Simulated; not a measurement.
# Li2SiS3: a trial structure relaxed, part 2 of 2

Where does this trial cell of Li2SiS3 go when cell and atoms are let free?

DFT PBE, scalar-relativistic, plane waves, PAW. Earlier steps stand in the parts before.

**4. Final relaxation**

The end of the coarse run is made exact in the group found at a tolerance of 0.06 Å and reduced to its primitive cell.

The input, input.yaml:

```yaml
crystal:
  lattice:
    - [3.4411794728, 0.0, 0.0]
    - [-1.7205897364, 2.9801488424, 0.0]
    - [0.0, 0.0, 9.7957600801]
  atoms:
    - { symbol: Li, position: [0.6666666667, 0.3333333333, 0.1265376068] }
    - { symbol: Li, position: [0.3333333333, 0.6666666667, 0.8734623932] }
    - { symbol: Si, position: [0.0, 0.0, 0.5] }
    - { symbol: S, position: [0.0, 0.0, 0.0] }
    - { symbol: S, position: [0.3333333333, 0.6666666667, 0.367161854] }
    - { symbol: S, position: [0.6666666667, 0.3333333333, 0.632838146] }
basis:
  ecutwfc: 420
kpoints:
  mp_grid: { grid: [12, 12, 4] }
hamiltonian:
  xc: pbe
scf:
  occupations: { method: gaussian, width: 0.1 }
output:
  forces: true
  stress: true
  eigenvalues: true
relax:
  adjacent_minimum: "off"
  f_tol: 0.01
  max_steps: 80
  cell: { stress_tol: 0.05 }
```

The run is started by

```sh
$ dft run input.yaml --threads 1 --pin off --max-ram 2048MiB --backend cpu --events-out ev --progress --plain --runs-dir out
```

The log of the run:

```text
Warning: RAYON_NUM_THREADS=1 ignored (pool sized by the plan → 1); use --threads N
Engine: dft, aarch64-unknown-linux-gnu
Pseudopotentials: kind: paw
Pseudopotential: Li, paw, valence charge 3, recommended cutoff 420 eV (normal), Li.paw
Pseudopotential: Si, paw, valence charge 4, recommended cutoff 420 eV (normal), Si.paw
Pseudopotential: S, paw, valence charge 6, recommended cutoff 420 eV (normal), S.paw
Functional definition: PBE
  parameter kappa = 0.804
  parameter beta = 0.06672455060314922
  exchange = pbe_x(kappa = kappa, mu = beta*pi^2/3)
  correlation = pbe_c(beta = beta)
Crystal: 6 atoms, lattice volume = 100.458 Å³
Basis set: ecut = 420 eV, 1941 PW (Γ), exchange–correlation on 48×48×144 points (8 copies of the dense FFT grid, shifted against one another)
Bands: 20, of which v1, the nominal top of the filled ones, is band 14 counted from 1 (13 counted from 0)
Symmetry: 12 space group operations
Space group: P-3m1 (ITA 164), of the structure as read, at distance tolerance 4.6e-5 Å
k-points: 69 of 576
Non-local potential: Li, projectors of the file, l = 0: 3, l = 1: 2, l = 2: 1
Non-local potential: Si, projectors of the file, l = 0: 2, l = 1: 2, l = 2: 2
Non-local potential: S, projectors of the file, l = 0: 2, l = 1: 2, l = 2: 2
PAW form: soft (Blöchl's): semilocal exchange-correlation on the pseudo side does not see the compensation charge
PAW one-centre angular grid: Li, 110 points (default); XC on 64 Gauss nodes
PAW one-centre angular grid: Si, 110 points (default); XC on 64 Gauss nodes
PAW one-centre angular grid: S, 110 points (default); XC on 64 Gauss nodes
Initial density: superposition of atomic densities (neutral atoms: chi_scale 0, normalization atom), corrected by the library's trained network
Initial wavefunctions: pseudopotential atomic-orbital guess
Functional: x = pbe(κ = 0.804, μ = 0.2195149727645171), c = pbe(β = 0.06672455060314922)
SCF iter   1: F=—  HF=-3756.138147 eV  |F-HF|=—  |Δ(HF+E_count)|=         —  Δρ=3.48e-3  dr2=4.99e-2  ethr=1.77e-3  ⟨swp⟩=6.3  Hψ=7984  notcnv=0  defer=4
preconditioner: auto → Resta (q_TF=auto, 2.205 Å⁻¹)  ε∞=4.3  [insulator: Δε(μ)=0.134 eV  Ē_g=9.979 eV  σ=0.100 eV  W_gap=0.50  n_scr=24 (ndim 8)  ℏωp=18.1 eV  f_vac=0.000  D(μ)=1.40/eV (n_scr^D=4)  ε∞_Penn≈4.3]
SCF iter   2: F=—  HF=-3756.132255 eV  |F-HF|=—  |Δ(HF+E_count)|=   5.89e-3  Δρ=1.91e-3  dr2=9.05e-3  ethr=1.78e-4  ⟨swp⟩=1.0  Hψ=1932  notcnv=0  defer=11
preconditioner: auto → Kerker (q_TF=auto, 2.205 Å⁻¹)  [metal: Δε(μ)=0.015 eV  Ē_g=9.980 eV  σ=0.100 eV  W_gap=0.09  n_scr=24 (ndim 8)  ℏωp=18.1 eV  f_vac=0.000  D(μ)=1.18/eV (n_scr^D=4)]
SCF iter   3: F=—  HF=-3756.130717 eV  |F-HF|=—  |Δ(HF+E_count)|=   1.54e-3  Δρ=4.72e-4  dr2=4.50e-4  ethr=3.23e-5  ⟨swp⟩=2.3  Hψ=1971  notcnv=0  defer=11
SCF iter   4: F=—  HF=-3756.130698 eV  |F-HF|=—  |Δ(HF+E_count)|=   1.90e-5  Δρ=1.24e-4  dr2=4.20e-5  ethr=1.61e-6  ⟨swp⟩=2.5  Hψ=1995  notcnv=0  defer=11
SCF iter   5: F=—  HF=-3756.130601 eV  |F-HF|=—  |Δ(HF+E_count)|=   9.71e-5  Δρ=3.75e-5  dr2=8.58e-6  ethr=1.50e-7  ⟨swp⟩=2.4  Hψ=1993  notcnv=0  defer=11
SCF iter   6: F=—  HF=-3756.130601 eV  |F-HF|=—  |Δ(HF+E_count)|=   1.13e-7  Δρ=1.01e-5  dr2=5.20e-7  ethr=3.06e-8  ⟨swp⟩=2.4  Hψ=1857  notcnv=0  defer=11
SCF iter   7: F=-3756.130601 eV  HF=-3756.130601 eV  |F-HF|=5.70e-9  |Δ(HF+E_count)|=   1.05e-8  Δρ=2.50e-6  dr2=1.86e-8  ethr=3.57e-10  ⟨swp⟩=8.9  Hψ=6618  notcnv=0
SCF 1 converged in 7 iterations: F = -3756.130601 eV  dr2 = 1.86e-8
relax step   1: F+E_penalty+E_count = -3756.13060145 eV  Δ(F+E_penalty+E_count) = +0.000e0 eV  max|allowed force component| = 8.366e-2 eV/Å  Δτ_max = 0.0000 Å  P = -0.061 GPa  Ω = 100.458 Å³  (7 SCF iters, dr2 threshold 1.00e-7 eV, accepted)
Crystal: 6 atoms, lattice volume = 101.098 Å³
Basis set: ecut = 420 eV, 1953 PW (Γ), exchange–correlation on 48×48×144 points (8 copies of the dense FFT grid, shifted against one another)
Initial density: handed on by an earlier stage of this run
Initial wavefunctions: those handed on with the density
iter 1 solved again at ethr=3.45e-5 eV; its pass at ethr=3.10e-3 eV (dr2=9.67e-3 eV) is discarded
SCF iter   1: F=—  HF=-3756.134097 eV  |F-HF|=—  |Δ(HF+E_count)|=         —  Δρ=1.63e-3  dr2=9.73e-3  ethr=3.45e-5  ⟨swp⟩=1.0  Hψ=7009  notcnv=0
preconditioner: auto → Kerker (q_TF=auto, 2.203 Å⁻¹)  [metal: Δε(μ)=0.016 eV  Ē_g=9.983 eV  σ=0.100 eV  W_gap=0.09  n_scr=24 (ndim 8)  ℏωp=18.1 eV  f_vac=0.000  D(μ)=1.36/eV (n_scr^D=4)]
SCF iter   2: F=—  HF=-3756.133352 eV  |F-HF|=—  |Δ(HF+E_count)|=   7.44e-4  Δρ=7.07e-4  dr2=1.24e-3  ethr=3.45e-5  ⟨swp⟩=1.0  Hψ=1380  notcnv=0
SCF iter   3: F=—  HF=-3756.133247 eV  |F-HF|=—  |Δ(HF+E_count)|=   1.05e-4  Δρ=2.75e-4  dr2=2.32e-4  ethr=4.42e-6  ⟨swp⟩=1.0  Hψ=1380  notcnv=0
SCF iter   4: F=—  HF=-3756.133087 eV  |F-HF|=—  |Δ(HF+E_count)|=   1.60e-4  Δρ=8.76e-5  dr2=9.09e-6  ethr=8.29e-7  ⟨swp⟩=2.1  Hψ=2010  notcnv=0
SCF iter   5: F=—  HF=-3756.133092 eV  |F-HF|=—  |Δ(HF+E_count)|=   4.40e-6  Δρ=1.82e-5  dr2=6.57e-7  ethr=3.25e-8  ⟨swp⟩=2.0  Hψ=2090  notcnv=0
SCF iter   6: F=-3756.133092 eV  HF=-3756.133092 eV  |F-HF|=2.47e-8  |Δ(HF+E_count)|=   2.21e-7  Δρ=4.01e-6  dr2=2.93e-8  ethr=1.56e-9  ⟨swp⟩=5.3  Hψ=5661  notcnv=0
SCF 2 converged in 6 iterations: F = -3756.133092 eV  dr2 = 2.93e-8
relax step   2: F+E_penalty+E_count = -3756.13309180 eV  Δ(F+E_penalty+E_count) = -2.490e-3 eV  max|allowed force component| = 4.541e-2 eV/Å  Δτ_max = 0.0231 Å  P = -0.099 GPa  Ω = 101.098 Å³  energy of the carried Pulay correction = -2.795e-5 eV  (6 SCF iters, dr2 threshold 4.37e-7 eV, accepted)
Crystal: 6 atoms, lattice volume = 101.119 Å³
iter 1 solved again at ethr=1.04e-4 eV; its pass at ethr=3.10e-3 eV (dr2=2.91e-2 eV) is discarded
SCF iter   1: F=—  HF=-3756.136330 eV  |F-HF|=—  |Δ(HF+E_count)|=         —  Δρ=2.32e-3  dr2=2.93e-2  ethr=1.04e-4  ⟨swp⟩=1.0  Hψ=7012  notcnv=0
preconditioner: auto → Resta (q_TF=auto, 2.203 Å⁻¹)  ε∞=4.3  [insulator: Δε(μ)=0.117 eV  Ē_g=9.992 eV  σ=0.100 eV  W_gap=0.54  n_scr=24 (ndim 8)  ℏωp=18.1 eV  f_vac=0.000  D(μ)=1.55/eV (n_scr^D=4)  ε∞_Penn≈4.3]
SCF iter   2: F=—  HF=-3756.134006 eV  |F-HF|=—  |Δ(HF+E_count)|=   2.32e-3  Δρ=9.05e-4  dr2=2.95e-3  ethr=1.04e-4  ⟨swp⟩=1.0  Hψ=1380  notcnv=0
preconditioner: auto → Kerker (q_TF=auto, 2.203 Å⁻¹)  [metal: Δε(μ)=0.136 eV  Ē_g=9.979 eV  σ=0.100 eV  W_gap=0.48  n_scr=24 (ndim 8)  ℏωp=18.1 eV  f_vac=0.000  D(μ)=1.39/eV (n_scr^D=4)]
SCF iter   3: F=—  HF=-3756.133709 eV  |F-HF|=—  |Δ(HF+E_count)|=   2.98e-4  Δρ=2.94e-4  dr2=2.20e-4  ethr=1.05e-5  ⟨swp⟩=1.0  Hψ=1380  notcnv=0
SCF iter   4: F=—  HF=-3756.133668 eV  |F-HF|=—  |Δ(HF+E_count)|=   4.01e-5  Δρ=8.33e-5  dr2=3.66e-5  ethr=7.87e-7  ⟨swp⟩=2.6  Hψ=1803  notcnv=0
SCF iter   5: F=—  HF=-3756.133547 eV  |F-HF|=—  |Δ(HF+E_count)|=   1.21e-4  Δρ=2.69e-5  dr2=1.45e-6  ethr=1.31e-7  ⟨swp⟩=2.0  Hψ=1836  notcnv=0
SCF iter   6: F=-3756.133548 eV  HF=-3756.133548 eV  |F-HF|=1.83e-8  |Δ(HF+E_count)|=   3.12e-7  Δρ=5.19e-6  dr2=2.68e-8  ethr=4.60e-10  ⟨swp⟩=6.5  Hψ=6637  notcnv=0
SCF 3 converged in 6 iterations: F = -3756.133548 eV  dr2 = 2.68e-8
relax step   3: F+E_penalty+E_count = -3756.13354767 eV  Δ(F+E_penalty+E_count) = -4.559e-4 eV  max|allowed force component| = 5.398e-2 eV/Å  Δτ_max = 0.0253 Å  P = +0.104 GPa  Ω = 101.119 Å³  energy of the carried Pulay correction = -2.884e-5 eV  (6 SCF iters, dr2 threshold 1.29e-7 eV, accepted)
Crystal: 6 atoms, lattice volume = 101.455 Å³
Basis set: ecut = 420 eV, 1977 PW (Γ), exchange–correlation on 48×48×144 points (8 copies of the dense FFT grid, shifted against one another)
iter 1 solved again at ethr=2.91e-6 eV; its pass at ethr=3.10e-3 eV (dr2=8.15e-4 eV) is discarded
SCF iter   1: F=—  HF=-3756.134271 eV  |F-HF|=—  |Δ(HF+E_count)|=         —  Δρ=4.13e-4  dr2=8.34e-4  ethr=2.91e-6  ⟨swp⟩=2.2  Hψ=7096  notcnv=0
preconditioner: auto → Kerker (q_TF=auto, 2.201 Å⁻¹)  [metal: Δε(μ)=0.015 eV  Ē_g=9.968 eV  σ=0.100 eV  W_gap=0.08  n_scr=24 (ndim 8)  ℏωp=18.1 eV  f_vac=0.000  D(μ)=1.24/eV (n_scr^D=4)]
SCF iter   2: F=—  HF=-3756.134197 eV  |F-HF|=—  |Δ(HF+E_count)|=   7.36e-5  Δρ=1.84e-4  dr2=1.46e-4  ethr=2.91e-6  ⟨swp⟩=1.0  Hψ=1380  notcnv=0
SCF iter   3: F=—  HF=-3756.134059 eV  |F-HF|=—  |Δ(HF+E_count)|=   1.38e-4  Δρ=6.50e-5  dr2=2.41e-5  ethr=5.20e-7  ⟨swp⟩=1.0  Hψ=1380  notcnv=0
SCF iter   4: F=—  HF=-3756.134056 eV  |F-HF|=—  |Δ(HF+E_count)|=   3.68e-6  Δρ=2.75e-5  dr2=1.27e-6  ethr=8.59e-8  ⟨swp⟩=1.0  Hψ=1380  notcnv=0
SCF iter   5: F=—  HF=-3756.134056 eV  |F-HF|=—  |Δ(HF+E_count)|=   5.83e-9  Δρ=9.26e-6  dr2=2.53e-7  ethr=6.51e-10  ⟨swp⟩=6.2  Hψ=6265  notcnv=0
SCF iter   6: F=-3756.134056 eV  HF=-3756.134056 eV  |F-HF|=1.50e-9  |Δ(HF+E_count)|=   7.83e-9  Δρ=1.72e-6  dr2=4.39e-9  ethr=6.51e-10  ⟨swp⟩=4.3  Hψ=4449  notcnv=0
SCF 4 converged in 6 iterations: F = -3756.134056 eV  dr2 = 4.39e-9
relax step   4: F+E_penalty+E_count = -3756.13405567 eV  Δ(F+E_penalty+E_count) = -5.080e-4 eV  max|allowed force component| = 1.498e-3 eV/Å  Δτ_max = 0.0057 Å  P = -0.001 GPa  Ω = 101.455 Å³  energy of the carried Pulay correction = -4.342e-5 eV  (6 SCF iters, dr2 threshold 1.82e-7 eV, accepted)
Initial wavefunctions: pseudopotential atomic-orbital guess (no wavefunctions were taken with the density)
iter 1 solved again at ethr=9.23e-7 eV; its pass at ethr=3.10e-3 eV (dr2=2.58e-4 eV) is discarded
SCF iter   1: F=—  HF=-3756.134212 eV  |F-HF|=—  |Δ(HF+E_count)|=         —  Δρ=2.47e-5  dr2=2.18e-8  ethr=9.23e-7  ⟨swp⟩=2.6  Hψ=10801  notcnv=0
eigensolver tolerance schedule: the retry pair's looser diagonalisation over-reported the residual by 11850.77 of it (diagonalisation noise at an unbounded share of the residual, at the tolerance the schedule requests for it); recorded, not acted on — ethr = c·dr2/N_el stays at c = 1.0e-1
preconditioner: auto → Kerker (q_TF=auto, 2.201 Å⁻¹)  [metal: Δε(μ)=0.015 eV  Ē_g=9.968 eV  σ=0.100 eV  W_gap=0.08  n_scr=24 (ndim 8)  ℏωp=18.1 eV  f_vac=0.000  D(μ)=1.30/eV (n_scr^D=4)]
SCF iter   2: F=—  HF=-3756.134101 eV  |F-HF|=—  |Δ(HF+E_count)|=   1.11e-4  Δρ=1.26e-5  dr2=7.22e-9  ethr=7.79e-11  ⟨swp⟩=3.0  Hψ=3059  notcnv=0
SCF iter   3: F=—  HF=-3756.134103 eV  |F-HF|=—  |Δ(HF+E_count)|=   2.61e-6  Δρ=3.82e-6  dr2=1.08e-9  ethr=2.58e-11  ⟨swp⟩=2.1  Hψ=1982  notcnv=0
SCF iter   4: F=—  HF=-3756.134104 eV  |F-HF|=—  |Δ(HF+E_count)|=   2.61e-7  Δρ=3.72e-7  dr2=2.13e-10  ethr=3.87e-12  ⟨swp⟩=2.4  Hψ=2233  notcnv=0
SCF iter   5: F=-3756.134104 eV  HF=-3756.134104 eV  |F-HF|=1.00e-11  |Δ(HF+E_count)|=  6.77e-10  Δρ=9.75e-8  dr2=2.14e-11  ethr=1.00e-12  ⟨swp⟩=5.3  Hψ=5597  notcnv=0
SCF 5 converged in 5 iterations: F = -3756.134104 eV  dr2 = 2.14e-11
relax step   5: F+E_penalty+E_count = -3756.13410350 eV  Δ(F+E_penalty+E_count) = -4.784e-5 eV  max|allowed force component| = 1.489e-3 eV/Å  Δτ_max = 0.0000 Å  P = -0.001 GPa  Ω = 101.455 Å³  stress off target by 1.28e-2 GPa  SCF on the basis re-selected at this cell (its energy is not comparable with the rows above)  (5 SCF iters)
basis re-selected at this cell: Δ(F+E_penalty+E_count) = -4.784e-5 eV, ΔP = +0.001 GPa vs the last step (what re-selecting the basis moved, of the pressure what is left beyond the Pulay correction that the steps carried, after the strain that the cell walked since its last selection, with what the two solves' SCF thresholds leave and, on support functions, any second-order correction that the steps lacked; it is no measure of the basis error at this ecutwfc). This SCF's stress stands 1.28e-2 GPa from its target on what of the cell is left free (relax.cell.stress_tol is 5.00e-2 GPa) and its largest allowed force component is 1.49e-3 eV/Å (relax.f_tol is 1.00e-2 eV/Å): within both
SCF converged after 5 iterations
Free energy (F): -3756.134104 eV
Harris-Foulkes:  -3756.134104 eV  (|F-HF|=1.00e-11)
Internal energy: -3756.127622 eV  (E = F + TS)
E sigma→0 (E₀):  -3756.130863 eV
Entropy (-TS):   -0.006482 eV (-1.080 meV/atom)
Fermi energy:    5.634581 eV
--- Per-component energies (eV) ---
  E_band       = -168.738162
  E_kinetic    = 408.993070
  E_local      = -651.403133  (includes V_loc(G=0)·N_el)
  E_nonlocal   = 42.889534
  E_hartree    = 206.545388
  E_xc         = -370.204361
  E_vxc        = -339.802241  (∫ρ·V_xc dr)
  E_paw        = -2355.351159  (= ΣΔE_a)
  E_vpaw       = -42.506219  (= ΣTr[D̂ρ^β])
  E_aug_tail   = 0.000037  (compensation charges beyond the density's cutoff)
  E_ewald      = -1037.596996
  E_smearing   = -0.006482  (= −TS)
  E_closure    = 0.000000  (closes the sum)
  Σ components = -3756.134104   (vs F -3756.134104, Δ=0.00e0)
--- Forces (eV/Å), atoms counted from 1 ---
  atom   1  Li     0.00000000    -0.00000000     0.00051138
  atom   2  Li    -0.00000000     0.00000000    -0.00051138
  atom   3  Si    -0.00000000     0.00000000     0.00000000
  atom   4  S     -0.00000000    -0.00000000     0.00000000
  atom   5  S     -0.00000000     0.00000000    -0.00148922
  atom   6  S      0.00000000     0.00000000     0.00148922
  max |Σ_I F_I| component: 1.40e-17 eV/Å
--- Stress (GPa, compression-positive) ---
       -0.007653       0.000000       0.000000
        0.000000      -0.007653      -0.000000
        0.000000      -0.000000       0.012807
  P = ⅓ Tr σ = -0.0008 GPa (-0.008 kbar)
--- Band table (eV; the first three rows and the last of 69) ---
  k-point 0: bands = ["-39.3236", "-39.3141", "-10.6504", "-8.2880", "-6.3297", "-1.3213", "2.1095", "3.1771", "3.1771", "3.1978", "3.1978", "4.1033", "6.0906", "6.0906", "6.4856", "7.7033", "8.6743", "8.6743", "9.8879", "12.0486"]
  k-point 1: bands = ["-39.3236", "-39.3141", "-10.6503", "-8.2896", "-6.3253", "-1.3528", "2.3336", "3.1771", "3.1771", "3.1978", "3.1978", "3.7667", "6.0904", "6.0904", "6.6278", "7.6993", "8.6733", "8.6733", "10.1036", "11.9183"]
  k-point 2: bands = ["-39.3236", "-39.3141", "-10.6501", "-8.2912", "-6.3210", "-1.3833", "2.7139", "3.1771", "3.1771", "3.1979", "3.1979", "3.2931", "6.0902", "6.0902", "6.7480", "7.6950", "8.6723", "8.6723", "10.4370", "11.4489"]
  k-point 68: bands = ["-39.3146", "-39.3146", "-7.7653", "-7.7653", "-5.2142", "-3.8791", "-0.6207", "-0.6207", "-0.0087", "2.6074", "2.6074", "3.0745", "3.0745", "3.9546", "6.9450", "9.7888", "9.7888", "10.8545", "11.5333", "11.5333"]
--- Relaxed structure (4 steps of the walk, 4 accepted, 1 SCFs on fresh bases) ---
  F+E_penalty+E_count = -3756.13410350 eV   max|allowed force component| = 1.489e-3 eV/Å   (the final SCF, on the basis selected at the relaxed cell)
  cell:  # Å, volume = 101.4546 Å³
    - [3.4465090939757927, 3.0414362809150352e-33, 7.603590702287588e-34]
    - [-1.7232545469878964, 2.9847644297571256, 2.99103729224226e-32]
    - [2.164459914280861e-33, 9.956515605691961e-32, 9.862389038034234]
  atoms:
    - { symbol: Li, position: [0.6666666666666665, 0.33333333333333326, 0.1217755412855145] }
    - { symbol: Li, position: [0.33333333333333326, 0.6666666666666665, 0.8782244587144853] }
    - { symbol: Si, position: [-9.383266168645044e-35, -4.3083529184349134e-35, 0.49999999999999994] }
    - { symbol: S, position: [-2.8938281814243163e-34, -1.0770882296087579e-34, 5.902973877786446e-20] }
    - { symbol: S, position: [0.33333333333333326, 0.6666666666666665, 0.3681507292100329] }
    - { symbol: S, position: [0.6666666666666665, 0.33333333333333326, 0.6318492707899669] }
```

It took 39 s on 1 thread of Arm Neoverse V1, shared host; peak memory 0.43 GiB.

Relaxation path:

```
step  energy from step 1 (eV/cell)  largest force component (eV/Å)  pressure (GPa)  volume (Å³)
   1                        0.0000                          0.0837           -0.06       100.46
   2                       -0.0025                          0.0454           -0.10       101.10
   3                       -0.0029                          0.0540            0.10       101.12
   4                       -0.0035                          0.0015            0.00       101.45
   5                       -0.0035                          0.0015            0.00       101.45
```

Step 1 is the start. Step 5 repeats the geometry before it on a plane-wave basis chosen anew for that cell, so its energy need not be comparable with the rows above.

|  | before | after | change |
| --- | --- | --- | --- |
| a (Å) | 3.441 | 3.447 | +0.2 % |
| b (Å) | 3.441 | 3.447 | +0.2 % |
| c (Å) | 9.796 | 9.862 | +0.7 % |
| volume (Å³/atom) | 16.74 | 16.91 | +1.0 % |
| shortest distance (Å) | 2.342 | 2.324 | -0.7 % |
| space group (0.01 Å) | P-3m1 | P-3m1 | same |

Forces and stress were held to the start's 12 operations: a distortion of lower symmetry was not tested.

**5. The same system, input altered**

The input, input.yaml:

```yaml
crystal:
  lattice:
    - [3.446509094, 0.0, 0.0]
    - [-1.723254547, 2.9847644298, 0.0]
    - [0.0, 0.0, 9.862389038]
  atoms:
    - { symbol: Li, position: [0.6666666667, 0.3333333333, 0.1217755413] }
    - { symbol: Li, position: [0.3333333333, 0.6666666667, 0.8782244587] }
    - { symbol: Si, position: [0.0, 0.0, 0.5] }
    - { symbol: S, position: [0.0, 0.0, 0.0] }
    - { symbol: S, position: [0.3333333333, 0.6666666667, 0.3681507292] }
    - { symbol: S, position: [0.6666666667, 0.3333333333, 0.6318492708] }
basis:
  ecutwfc: 420
kpoints:
  mp_grid: { grid: [12, 12, 4] }
hamiltonian:
  xc: pbe
scf:
  occupations: { method: fermi_dirac, width: 0.3 }
  n_extra_bands: 0
  max_iter: 60
output:
  forces: true
  eigenvalues: true
  stress: true
```

The run is started by

```sh
$ dft run input.yaml --threads 1 --pin off --max-ram 2048MiB --backend cpu --events-out ev --progress --plain --runs-dir out
```

The log of the run:

```text
Error: inconsistent input (scf.n_extra_bands, scf.occupations.method): n_bands = 14 leaves no empty band above the 14 bands per channel that the deck's 28 electrons occupy, and the occupations search for the Fermi level (a smearing at a finite width, or tetrahedra): a level found among occupied bands alone can fill a metal as an insulator; raise scf.n_extra_bands until at least 15 bands are solved (omitted, it auto-derives to 22) (see scf.n_extra_bands in the input reference)
```

Run time: 0.06 s. Hardware: 1 thread of Arm Neoverse V1, shared host; peak memory 0.071 GiB.

**6. What went wrong**

The program refused the input before any cycle. The line that matters: «inconsistent input (scf.n_extra_bands, scf.occupations.method): n_bands = 14 leaves no empty band above the 14 bands per channel that the deck's 28 electrons occupy ...»

The suspect setting: scf.occupations.method is fermi_dirac; scf.occupations.width is 0.3; scf.n_extra_bands is 0. Too few bands are solved: occupations with a smearing or a moment need empty bands above the filled ones.


**7. Summary of results**

The summary covers parts 1 to 2. Changes of volume or cell count from the first structure of part 1.

| quantity | value |
| --- | --- |
| symmetry at the end (tolerance 0.05 Å) | space group P-3m1 (No. 164) |
| conventional cell | a = 3.447 Å, b = 3.447 Å, c = 9.862 Å, α = 90.00°, β = 90.00°, γ = 120.00° |
| volume | 16.91 Å³/atom |
| energy over the elements | -0.80 eV/atom |
| gap on the mesh | none (metal) |

What this shows: The space group P-3m1 (No. 164) is kept, and the volume per atom grows by 57.5 % from the first guess. It lies below the elements, which doesn't yet make it stable: competing phases were not computed in this session. No finished test with a distortion of lower symmetry is shown, so the end may be a saddle point. The final runs have no spin polarisation, so no magnetic state was tried and one may lie lower.
